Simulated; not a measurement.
**BaB: from a guess to a relaxed structure**

Where does this trial cell of BaB go when cell and atoms are let free?

Computed with an electronic-structure code (DFT PBE, scalar-relativistic, plane waves, PAW, unless a step's input says otherwise).

## Step 1: The starting structure

The structure is orthorhombic, space group Amm2 (No. 38). Conventional cell: a = 3.454 Å, b = 4.732 Å, c = 4.768 Å, α = 90.00°, β = 90.00°, γ = 90.00°. Ba (site symmetry mm2) is surrounded by 2 B at 2.31 Å. B (site symmetry mm2) has 2 Ba at 2.31 Å as nearest neighbours.

Structure file:

```
CELL_PARAMETERS angstrom
3.45441 0.00000 0.00000
0.00000 2.36607 2.38386
0.00000 -2.36607 2.38386
ATOMIC_POSITIONS crystal
Ba 0.00000 0.91032 0.91032
B 0.50000 0.58968 0.58968
```

Recipe of the guess: KCl type (Pm-3m) distorted into a subgroup (Amm2, No. 38). Lengths come from tabulated atomic sizes and are only a guess.

## Step 2: The guess as it stands, on a coarse mesh

File input.yaml:

```yaml
crystal:
  lattice:
    - [3.45441083, 0.0, 0.0]
    - [0.0, 2.36606803, 2.38385893]
    - [0.0, -2.36606803, 2.38385893]
  atoms:
    - { symbol: Ba, position: [0.0, 0.91032405, 0.91032405] }
    - { symbol: B, position: [0.5, 0.58967595, 0.58967595] }
basis:
  ecutwfc: 420
kpoints:
  mp_grid: { grid: [6, 6, 6] }
hamiltonian:
  xc: pbe
scf:
  occupations: { method: gaussian, width: 0.1 }
  lower_state_search: "off"
output:
  forces: true
  stress: true
  eigenvalues: true
```

The run is started by

```bash
$ dft run input.yaml --threads 1 --pin off --max-ram 2048MiB --backend cpu --events-out ev --progress --plain --runs-dir out
```

Output, cut to the lines that bear on the results:

```text
Warning: RAYON_NUM_THREADS=1 ignored (pool sized by the plan → 1); use --threads N
[...]
Pseudopotentials: kind: paw
Pseudopotential: Ba, paw, valence charge 10, recommended cutoff 420 eV (normal), Ba.paw
Pseudopotential: B, paw, valence charge 3, recommended cutoff 420 eV (normal), B.paw
Functional definition: PBE
[...]
Crystal: 2 atoms, lattice volume = 38.968 Å³
Basis set: ecut = 420 eV, 747 PW (Γ), exchange–correlation on 48×48×48 points (8 copies of the dense FFT grid, shifted against one another)
Bands: 11, of which v1, the nominal top of the filled ones, is band 7 counted from 1 (6 counted from 0)
Symmetry: 4 space group operations
Space group: Amm2 (ITA 38), of the structure as read, at distance tolerance 3.4e-5 Å
k-points: 52 of 216 (time reversal used)
[...]
SCF iter   1: F=—  HF=-6101.384397 eV  |F-HF|=—  |Δ(HF+E_count)|=         —  Δρ=7.45e-3  dr2=1.76e-2  ethr=1.77e-3  ⟨swp⟩=7.8  Hψ=4995  notcnv=0
[...]
SCF iter   7: F=-6101.382150 eV  HF=-6101.382150 eV  |F-HF|=1.45e-8  |Δ(HF+E_count)|=   9.38e-8  Δρ=7.79e-6  dr2=2.60e-8  ethr=7.69e-10  ⟨swp⟩=6.2  Hψ=3285  notcnv=0
[...]
SCF converged after 7 iterations
Free energy (F): -6101.382150 eV
[...]
E sigma→0 (E₀):  -6101.378170 eV
Entropy (-TS):   -0.007961 eV (-3.980 meV/atom)
Fermi energy:    11.326699 eV
[...]
--- Forces (eV/Å), atoms counted from 1 ---
  atom   1  Ba     0.00000000     0.00000000     3.73147080
  atom   2  B      0.00000000     0.00000000    -3.73142885
[...]
--- Stress (GPa, compression-positive) ---
       28.397498       0.000000       0.000000
        0.000000      10.566027       0.000000
        0.000000       0.000000      28.631193
  P = ⅓ Tr σ = 22.5316 GPa (225.316 kbar)
--- Band table (eV; the first three rows and the last of 52) ---
  k-point 0: bands = ["-16.0991", "-0.6612", "-0.5898", "0.0753", "5.4315", "10.1794", "10.2393", "13.2356", "16.0533", "16.9581", "18.5371"]
[...]
```

Wall time 1.4 s (1 thread of Intel Xeon 6975P-C (Granite Rapids), shared host); peak memory 0.37 GiB.

From the probe: pressure 22.5 GPa, largest force 3.73 eV/Å, gap on this mesh none (metal). A cheap, loose relaxation comes first.

## Step 3: Coarse relaxation

Edit input.yaml of step 2 so:

```diff
@@ -21 +21,6 @@
   eigenvalues: true
+relax:
+  adjacent_minimum: "off"
+  f_tol: 0.04
+  max_steps: 70
+  cell: { stress_tol: 0.4 }
```

The run is started by

```bash
$ dft run input.yaml --threads 1 --pin off --max-ram 2048MiB --backend cpu --events-out ev --progress --plain --runs-dir out
```

Output:

```text
Warning: RAYON_NUM_THREADS=1 ignored (pool sized by the plan → 1); use --threads N
Engine: dft, x86_64-unknown-linux-gnu
[... 4 set-up lines as earlier in the session ...]
  parameter kappa = 0.804
  parameter beta = 0.06672455060314922
  exchange = pbe_x(kappa = kappa, mu = beta*pi^2/3)
  correlation = pbe_c(beta = beta)
Crystal: 2 atoms, lattice volume = 38.968 Å³
Basis set: ecut = 420 eV, 747 PW (Γ), exchange–correlation on 48×48×48 points (8 copies of the dense FFT grid, shifted against one another)
Bands: 11, of which v1, the nominal top of the filled ones, is band 7 counted from 1 (6 counted from 0)
[... 2 set-up lines as earlier in the session ...]
k-points: 52 of 216 (time reversal used)
Non-local potential: Ba, projectors of the file, l = 0: 3, l = 1: 2, l = 2: 2, l = 3: 2
Non-local potential: B, projectors of the file, l = 0: 2, l = 1: 2, l = 2: 1
PAW form: soft (Blöchl's): semilocal exchange-correlation on the pseudo side does not see the compensation charge
PAW one-centre angular grid: Ba, 194 points (default); XC on 64 Gauss nodes
PAW one-centre angular grid: B, 110 points (default); XC on 64 Gauss nodes
Initial density: superposition of atomic densities (neutral atoms: chi_scale 0, normalization atom), corrected by the library's trained network
Initial wavefunctions: pseudopotential atomic-orbital guess
Functional: x = pbe(κ = 0.804, μ = 0.2195149727645171), c = pbe(β = 0.06672455060314922)
SCF iter   1: F=—  HF=-6101.384396 eV  |F-HF|=—  |Δ(HF+E_count)|=         —  Δρ=7.45e-3  dr2=1.76e-2  ethr=1.77e-3  ⟨swp⟩=7.8  Hψ=4995  notcnv=0
preconditioner: auto → none  [metal: Δε(μ)=0.021 eV  Ē_g=11.765 eV  σ=0.100 eV  W_gap=0.12  n_scr=6 (ndim 8)  ℏωp=19.7 eV  f_vac=0.000  D(μ)=1.54/eV (n_scr^D=18)  sad-step TF]
SCF iter   2: F=—  HF=-6101.382536 eV  |F-HF|=—  |Δ(HF+E_count)|=   1.86e-3  Δρ=4.19e-3  dr2=5.47e-3  ethr=1.36e-4  ⟨swp⟩=1.0  Hψ=990  notcnv=0
SCF iter   3: F=—  HF=-6101.382358 eV  |F-HF|=—  |Δ(HF+E_count)|=   1.78e-4  Δρ=9.26e-4  dr2=6.31e-4  ethr=4.21e-5  ⟨swp⟩=2.1  Hψ=808  notcnv=0
SCF iter   4: F=—  HF=-6101.382150 eV  |F-HF|=—  |Δ(HF+E_count)|=   2.08e-4  Δρ=2.19e-4  dr2=1.74e-5  ethr=4.85e-6  ⟨swp⟩=2.1  Hψ=714  notcnv=0
SCF iter   5: F=—  HF=-6101.382152 eV  |F-HF|=—  |Δ(HF+E_count)|=   1.86e-6  Δρ=9.24e-5  dr2=4.11e-6  ethr=1.34e-7  ⟨swp⟩=2.1  Hψ=869  notcnv=0
SCF iter   6: F=—  HF=-6101.382150 eV  |F-HF|=—  |Δ(HF+E_count)|=   1.39e-6  Δρ=2.61e-5  dr2=3.25e-7  ethr=3.16e-8  ⟨swp⟩=2.3  Hψ=822  notcnv=0
SCF iter   7: F=-6101.382150 eV  HF=-6101.382150 eV  |F-HF|=1.45e-8  |Δ(HF+E_count)|=   9.34e-8  Δρ=7.80e-6  dr2=2.60e-8  ethr=7.69e-10  ⟨swp⟩=6.2  Hψ=3287  notcnv=0
SCF 1 converged in 7 iterations: F = -6101.382150 eV  dr2 = 2.60e-8
relax step   1: F+E_penalty+E_count = -6101.38215038 eV  Δ(F+E_penalty+E_count) = +0.000e0 eV  max|allowed force component| = 3.731e0 eV/Å  Δτ_max = 0.0000 Å  P = +22.532 GPa  Ω = 38.968 Å³  (7 SCF iters, dr2 threshold 1.00e-7 eV, accepted)
Crystal: 2 atoms, lattice volume = 43.376 Å³
Basis set: ecut = 420 eV, 859 PW (Γ), exchange–correlation on 48×48×48 points (8 copies of the dense FFT grid, shifted against one another)
Initial density: handed on by an earlier stage of this run
Initial wavefunctions: those handed on with the density
iter 1 solved again at ethr=2.14e-3 eV; its pass at ethr=3.10e-3 eV (dr2=2.78e-1 eV) is discarded
SCF iter   1: F=—  HF=-6102.980385 eV  |F-HF|=—  |Δ(HF+E_count)|=         —  Δρ=2.06e-2  dr2=2.78e-1  ethr=2.14e-3  ⟨swp⟩=1.0  Hψ=6249  notcnv=0
preconditioner: auto → none  [metal: Δε(μ)=0.046 eV  Ē_g=11.536 eV  σ=0.100 eV  W_gap=0.24  n_scr=6 (ndim 8)  ℏωp=18.7 eV  f_vac=0.000  D(μ)=1.40/eV (n_scr^D=6)]
SCF iter   2: F=—  HF=-6102.898294 eV  |F-HF|=—  |Δ(HF+E_count)|=   8.21e-2  Δρ=6.78e-3  dr2=1.52e-2  ethr=2.13e-3  ⟨swp⟩=2.9  Hψ=1057  notcnv=0
SCF iter   3: F=—  HF=-6102.897678 eV  |F-HF|=—  |Δ(HF+E_count)|=   6.17e-4  Δρ=2.85e-3  dr2=2.10e-3  ethr=1.17e-4  ⟨swp⟩=2.3  Hψ=1119  notcnv=0  defer=1
SCF iter   4: F=—  HF=-6102.898164 eV  |F-HF|=—  |Δ(HF+E_count)|=   4.87e-4  Δρ=8.68e-4  dr2=1.84e-4  ethr=1.61e-5  ⟨swp⟩=2.3  Hψ=754  notcnv=0  defer=1
SCF iter   5: F=—  HF=-6102.898230 eV  |F-HF|=—  |Δ(HF+E_count)|=   6.62e-5  Δρ=1.03e-4  dr2=3.66e-6  ethr=1.42e-6  ⟨swp⟩=2.6  Hψ=875  notcnv=0  defer=1
SCF iter   6: F=-6102.898231 eV  HF=-6102.898231 eV  |F-HF|=1.37e-8  |Δ(HF+E_count)|=   3.21e-7  Δρ=2.23e-5  dr2=1.68e-7  ethr=1.54e-9  ⟨swp⟩=7.2  Hψ=4359  notcnv=0
SCF 2 converged in 6 iterations: F = -6102.898231 eV  dr2 = 1.68e-7
relax step   2: F+E_penalty+E_count = -6102.89823074 eV  Δ(F+E_penalty+E_count) = -1.516e0 eV  max|allowed force component| = 1.643e0 eV/Å  Δτ_max = 0.1925 Å  P = +9.394 GPa  Ω = 43.376 Å³  energy of the carried Pulay correction = -1.260e-3 eV  (6 SCF iters, dr2 threshold 2.00e-7 eV, accepted)
Crystal: 2 atoms, lattice volume = 46.332 Å³
Basis set: ecut = 420 eV, 895 PW (Γ), exchange–correlation on 48×48×48 points (8 copies of the dense FFT grid, shifted against one another)
iter 1 solved again at ethr=8.92e-4 eV; its pass at ethr=3.10e-3 eV (dr2=1.16e-1 eV) is discarded
SCF iter   1: F=—  HF=-6103.371078 eV  |F-HF|=—  |Δ(HF+E_count)|=         —  Δρ=1.26e-2  dr2=1.16e-1  ethr=8.92e-4  ⟨swp⟩=1.1  Hψ=6449  notcnv=0
preconditioner: auto → none  [metal: Δε(μ)=0.095 eV  Ē_g=11.448 eV  σ=0.100 eV  W_gap=0.50  n_scr=6 (ndim 8)  ℏωp=18.1 eV  f_vac=0.000  D(μ)=1.14/eV (n_scr^D=6)]
SCF iter   2: F=—  HF=-6103.334131 eV  |F-HF|=—  |Δ(HF+E_count)|=   3.69e-2  Δρ=3.52e-3  dr2=4.13e-3  ethr=8.92e-4  ⟨swp⟩=2.7  Hψ=1102  notcnv=0
SCF iter   3: F=—  HF=-6103.333480 eV  |F-HF|=—  |Δ(HF+E_count)|=   6.51e-4  Δρ=1.20e-3  dr2=3.80e-4  ethr=3.18e-5  ⟨swp⟩=2.4  Hψ=912  notcnv=0
SCF iter   4: F=—  HF=-6103.333639 eV  |F-HF|=—  |Δ(HF+E_count)|=   1.59e-4  Δρ=3.91e-4  dr2=3.91e-5  ethr=2.92e-6  ⟨swp⟩=2.7  Hψ=899  notcnv=0
SCF iter   5: F=—  HF=-6103.333659 eV  |F-HF|=—  |Δ(HF+E_count)|=   1.98e-5  Δρ=9.19e-5  dr2=5.48e-6  ethr=3.01e-7  ⟨swp⟩=2.7  Hψ=898  notcnv=0
SCF iter   6: F=-6103.333658 eV  HF=-6103.333658 eV  |F-HF|=2.94e-8  |Δ(HF+E_count)|=   1.05e-6  Δρ=1.54e-5  dr2=5.30e-8  ethr=1.54e-9  ⟨swp⟩=7.5  Hψ=4651  notcnv=0
SCF 3 converged in 6 iterations: F = -6103.333658 eV  dr2 = 5.30e-8
relax step   3: F+E_penalty+E_count = -6103.33365784 eV  Δ(F+E_penalty+E_count) = -4.354e-1 eV  max|allowed force component| = 3.590e-1 eV/Å  Δτ_max = 0.1710 Å  P = +2.876 GPa  Ω = 46.332 Å³  energy of the carried Pulay correction = -2.033e-3 eV  (6 SCF iters, dr2 threshold 2.00e-7 eV, accepted)
Crystal: 2 atoms, lattice volume = 47.795 Å³
Basis set: ecut = 420 eV, 939 PW (Γ), exchange–correlation on 48×48×48 points (8 copies of the dense FFT grid, shifted against one another)
iter 1 solved again at ethr=7.28e-5 eV; its pass at ethr=3.10e-3 eV (dr2=9.46e-3 eV) is discarded
SCF iter   1: F=—  HF=-6103.384821 eV  |F-HF|=—  |Δ(HF+E_count)|=         —  Δρ=3.45e-3  dr2=9.38e-3  ethr=7.28e-5  ⟨swp⟩=2.4  Hψ=6303  notcnv=0
preconditioner: auto → none  [metal: Δε(μ)=0.051 eV  Ē_g=11.398 eV  σ=0.100 eV  W_gap=0.28  n_scr=6 (ndim 8)  ℏωp=17.8 eV  f_vac=0.000  D(μ)=1.20/eV (n_scr^D=6)]
SCF iter   2: F=—  HF=-6103.381797 eV  |F-HF|=—  |Δ(HF+E_count)|=   3.02e-3  Δρ=9.49e-4  dr2=3.35e-4  ethr=7.22e-5  ⟨swp⟩=2.0  Hψ=722  notcnv=0
SCF iter   3: F=—  HF=-6103.381824 eV  |F-HF|=—  |Δ(HF+E_count)|=   2.74e-5  Δρ=3.52e-4  dr2=2.75e-5  ethr=2.58e-6  ⟨swp⟩=2.1  Hψ=897  notcnv=0
SCF iter   4: F=—  HF=-6103.381823 eV  |F-HF|=—  |Δ(HF+E_count)|=   1.24e-6  Δρ=1.12e-4  dr2=3.31e-6  ethr=2.12e-7  ⟨swp⟩=2.3  Hψ=908  notcnv=0
SCF iter   5: F=—  HF=-6103.381825 eV  |F-HF|=—  |Δ(HF+E_count)|=   2.08e-6  Δρ=2.10e-5  dr2=2.53e-7  ethr=2.54e-8  ⟨swp⟩=2.8  Hψ=886  notcnv=0
SCF iter   6: F=-6103.381825 eV  HF=-6103.381825 eV  |F-HF|=2.75e-9  |Δ(HF+E_count)|=   3.30e-8  Δρ=5.04e-6  dr2=7.62e-9  ethr=1.54e-9  ⟨swp⟩=8.2  Hψ=4107  notcnv=0
SCF 4 converged in 6 iterations: F = -6103.381825 eV  dr2 = 7.62e-9
relax step   4: F+E_penalty+E_count = -6103.38182501 eV  Δ(F+E_penalty+E_count) = -4.817e-2 eV  max|allowed force component| = 8.397e-2 eV/Å  Δτ_max = 0.0482 Å  P = +1.195 GPa  Ω = 47.795 Å³  energy of the carried Pulay correction = -2.396e-3 eV  (6 SCF iters, dr2 threshold 2.00e-7 eV, accepted)
Crystal: 2 atoms, lattice volume = 49.303 Å³
Basis set: ecut = 420 eV, 949 PW (Γ), exchange–correlation on 48×48×48 points (8 copies of the dense FFT grid, shifted against one another)
iter 1 solved again at ethr=2.40e-5 eV; its pass at ethr=3.10e-3 eV (dr2=3.12e-3 eV) is discarded
SCF iter   1: F=—  HF=-6103.391975 eV  |F-HF|=—  |Δ(HF+E_count)|=         —  Δρ=1.75e-3  dr2=2.59e-3  ethr=2.40e-5  ⟨swp⟩=3.0  Hψ=6254  notcnv=0
preconditioner: auto → none  [metal: Δε(μ)=0.065 eV  Ē_g=11.358 eV  σ=0.100 eV  W_gap=0.33  n_scr=6 (ndim 8)  ℏωp=17.5 eV  f_vac=0.000  D(μ)=1.39/eV (n_scr^D=6)]
SCF iter   2: F=—  HF=-6103.391130 eV  |F-HF|=—  |Δ(HF+E_count)|=   8.45e-4  Δρ=5.21e-4  dr2=1.36e-4  ethr=1.99e-5  ⟨swp⟩=2.3  Hψ=783  notcnv=0
SCF iter   3: F=—  HF=-6103.391118 eV  |F-HF|=—  |Δ(HF+E_count)|=   1.20e-5  Δρ=1.94e-4  dr2=1.10e-5  ethr=1.05e-6  ⟨swp⟩=2.1  Hψ=907  notcnv=0
SCF iter   4: F=—  HF=-6103.391121 eV  |F-HF|=—  |Δ(HF+E_count)|=   2.32e-6  Δρ=7.43e-5  dr2=1.34e-6  ethr=8.43e-8  ⟨swp⟩=2.2  Hψ=829  notcnv=0
SCF iter   5: F=-6103.391122 eV  HF=-6103.391122 eV  |F-HF|=9.38e-9  |Δ(HF+E_count)|=   1.08e-6  Δρ=9.44e-6  dr2=4.41e-8  ethr=1.54e-9  ⟨swp⟩=9.2  Hψ=4330  notcnv=0
SCF 5 converged in 5 iterations: F = -6103.391122 eV  dr2 = 4.41e-8
relax step   5: F+E_penalty+E_count = -6103.39112170 eV  Δ(F+E_penalty+E_count) = -9.297e-3 eV  max|allowed force component| = 1.101e-3 eV/Å  Δτ_max = 0.0162 Å  P = -0.089 GPa  Ω = 49.303 Å³  energy of the carried Pulay correction = -2.758e-3 eV  (5 SCF iters, dr2 threshold 2.00e-7 eV, accepted)
Basis set: ecut = 420 eV, 949 PW (Γ), exchange–correlation on 50×50×50 points (8 copies of the dense FFT grid, shifted against one another)
Initial wavefunctions: pseudopotential atomic-orbital guess (no wavefunctions were taken with the density)
iter 1 solved again at ethr=5.78e-7 eV; its pass at ethr=3.10e-3 eV (dr2=7.51e-5 eV) is discarded
SCF iter   1: F=—  HF=-6103.397723 eV  |F-HF|=—  |Δ(HF+E_count)|=         —  Δρ=2.79e-4  dr2=6.69e-6  ethr=5.78e-7  ⟨swp⟩=2.6  Hψ=6079  notcnv=0
preconditioner: auto → none  [metal: Δε(μ)=0.071 eV  Ē_g=11.350 eV  σ=0.100 eV  W_gap=0.34  n_scr=6 (ndim 8)  ℏωp=17.5 eV  f_vac=0.000  D(μ)=1.38/eV (n_scr^D=6)]
SCF iter   2: F=—  HF=-6103.397771 eV  |F-HF|=—  |Δ(HF+E_count)|=   4.75e-5  Δρ=1.45e-4  dr2=1.52e-6  ethr=5.14e-8  ⟨swp⟩=2.0  Hψ=700  notcnv=0
SCF iter   3: F=—  HF=-6103.397784 eV  |F-HF|=—  |Δ(HF+E_count)|=   1.30e-5  Δρ=6.50e-5  dr2=2.31e-7  ethr=1.17e-8  ⟨swp⟩=2.1  Hψ=718  notcnv=0
SCF iter   4: F=—  HF=-6103.397788 eV  |F-HF|=—  |Δ(HF+E_count)|=   3.65e-6  Δρ=3.13e-6  dr2=1.63e-9  ethr=1.77e-9  ⟨swp⟩=2.0  Hψ=867  notcnv=0
SCF iter   5: F=-6103.397788 eV  HF=-6103.397788 eV  |F-HF|=8.19e-11  |Δ(HF+E_count)|=   4.72e-9  Δρ=6.25e-7  dr2=7.10e-11  ethr=9.85e-12  ⟨swp⟩=5.2  Hψ=2278  notcnv=0
SCF 6 converged in 5 iterations: F = -6103.397788 eV  dr2 = 7.10e-11
relax step   6: F+E_penalty+E_count = -6103.39778760 eV  Δ(F+E_penalty+E_count) = -6.666e-3 eV  max|allowed force component| = 1.000e-3 eV/Å  Δτ_max = 0.0000 Å  P = +0.044 GPa  Ω = 49.303 Å³  stress off target by 1.18e-1 GPa  SCF on the basis re-selected at this cell (its energy is not comparable with the rows above)  (5 SCF iters)
basis re-selected at this cell: Δ(F+E_penalty+E_count) = -6.666e-3 eV, ΔP = +0.133 GPa vs the last step (what re-selecting the basis moved, of the pressure what is left beyond the Pulay correction that the steps carried, after the strain that the cell walked since its last selection, with what the two solves' SCF thresholds leave and, on support functions, any second-order correction that the steps lacked; it is no measure of the basis error at this ecutwfc). The dense FFT grid was sized anew with the basis: this SCF ran on 25×25×25 points, the steps before it on 24×24×24, so part of this shift can come from that change (see relax.cell in the input reference). This SCF's stress stands 1.18e-1 GPa from its target on what of the cell is left free (relax.cell.stress_tol is 4.00e-1 GPa) and its largest allowed force component is 1.00e-3 eV/Å (relax.f_tol is 4.00e-2 eV/Å): within both
SCF converged after 5 iterations
Free energy (F): -6103.397788 eV
Harris-Foulkes:  -6103.397788 eV  (|F-HF|=8.19e-11)
Internal energy: -6103.390868 eV  (E = F + TS)
E sigma→0 (E₀):  -6103.394328 eV
Entropy (-TS):   -0.006920 eV (-3.460 meV/atom)
Fermi energy:    8.725339 eV
--- Per-component energies (eV) ---
  E_band       = -30.506551
  E_kinetic    = 208.123594
  E_local      = -257.528973  (includes V_loc(G=0)·N_el)
  E_nonlocal   = 71.669404
  E_hartree    = 78.034138
  E_xc         = -197.590337
  E_vxc        = -170.452200  (∫ρ·V_xc dr)
  E_paw        = -5304.380864  (= ΣΔE_a)
  E_vpaw       = -38.386652  (= ΣTr[D̂ρ^β])
  E_aug_tail   = -0.000003  (compensation charges beyond the density's cutoff)
  E_ewald      = -701.717826
  E_smearing   = -0.006920  (= −TS)
  E_closure    = 0.000000  (closes the sum)
  Σ components = -6103.397788   (vs F -6103.397788, Δ=0.00e0)
--- Forces (eV/Å), atoms counted from 1 ---
  atom   1  Ba     0.00000000     0.00000000    -0.00100009
  atom   2  B     -0.00000000     0.00000000     0.00100072
  max |Σ_I F_I| component: 6.22e-7 eV/Å
--- Stress (GPa, compression-positive) ---
        0.101127       0.000000       0.000000
        0.000000       0.118187       0.000000
        0.000000       0.000000      -0.088520
  P = ⅓ Tr σ = 0.0436 GPa (0.436 kbar)
--- Band table (eV; the first three rows and the last of 52) ---
  k-point 0: bands = ["-18.8233", "-3.4609", "-3.4570", "-3.4522", "2.1874", "9.5000", "9.5017", "10.6357", "10.6391", "10.6496", "15.4665"]
  k-point 1: bands = ["-18.7875", "-3.9033", "-3.4174", "-3.4107", "2.6304", "8.9653", "9.6925", "10.3243", "10.3393", "11.1914", "15.4349"]
  k-point 2: bands = ["-18.7143", "-4.6491", "-3.3321", "-3.3257", "3.5568", "7.4799", "9.7322", "9.7518", "10.1679", "13.4087", "14.7666"]
  k-point 51: bands = ["-18.4048", "-4.3633", "-4.3564", "-4.3500", "4.5325", "6.5447", "6.5495", "6.5504", "16.3006", "16.3061", "16.3108"]
--- Relaxed structure (5 steps of the walk, 5 accepted, 1 SCFs on fresh bases) ---
  F+E_penalty+E_count = -6103.39778760 eV   max|allowed force component| = 1.000e-3 eV/Å   (the final SCF, on the basis selected at the relaxed cell)
  cell:  # Å, volume = 49.3030 Å³
    - [3.6630852902786626, 0.0, 0.0]
    - [0.0, 2.589914270066601, 2.598429689000125]
    - [0.0, -2.589914270066601, 2.598429689000125]
  atoms:
    - { symbol: Ba, position: [0.0, 1.000046354767799, 1.000046354767799] }
    - { symbol: B, position: [0.49999999999999994, 0.4999536452322011, 0.4999536452322011] }
```

Run time: 9.2 s. Hardware: 1 thread of Intel Xeon 6975P-C (Granite Rapids), shared host; peak memory 0.41 GiB.

The steps of the relaxation:

| step | E - E(step 1) (eV/cell) | largest force component (eV/Å) | pressure (GPa) | volume (Å³) |
| --- | --- | --- | --- | --- |
| 1 | 0.0000 | 3.7315 | 22.53 | 38.97 |
| 2 | -1.5161 | 1.6428 | 9.39 | 43.38 |
| 3 | -1.9515 | 0.3590 | 2.88 | 46.33 |
| 4 | -1.9997 | 0.0840 | 1.20 | 47.79 |
| 5 | -2.0090 | 0.0011 | -0.09 | 49.30 |
| 6 | -2.0156 | 0.0010 | 0.04 | 49.30 |

Step 1 is the start. Step 6 repeats the geometry before it on a plane-wave basis chosen anew for that cell, so its energy need not be comparable with the rows above.

Lengths and angles in the start's conventional setting:

|  | before | after | change |
| --- | --- | --- | --- |
| a (Å) | 3.454 | 3.663 | +6.0 % |
| b (Å) | 4.732 | 5.180 | +9.5 % |
| c (Å) | 4.768 | 5.197 | +9.0 % |
| volume (Å³/atom) | 19.48 | 24.65 | +26.5 % |
| shortest distance (Å) | 2.307 | 3.172 | +37.5 % |
| space group (0.01 Å) | Amm2 | Cmmm | changed |

(Continued in part 2 of 2.)
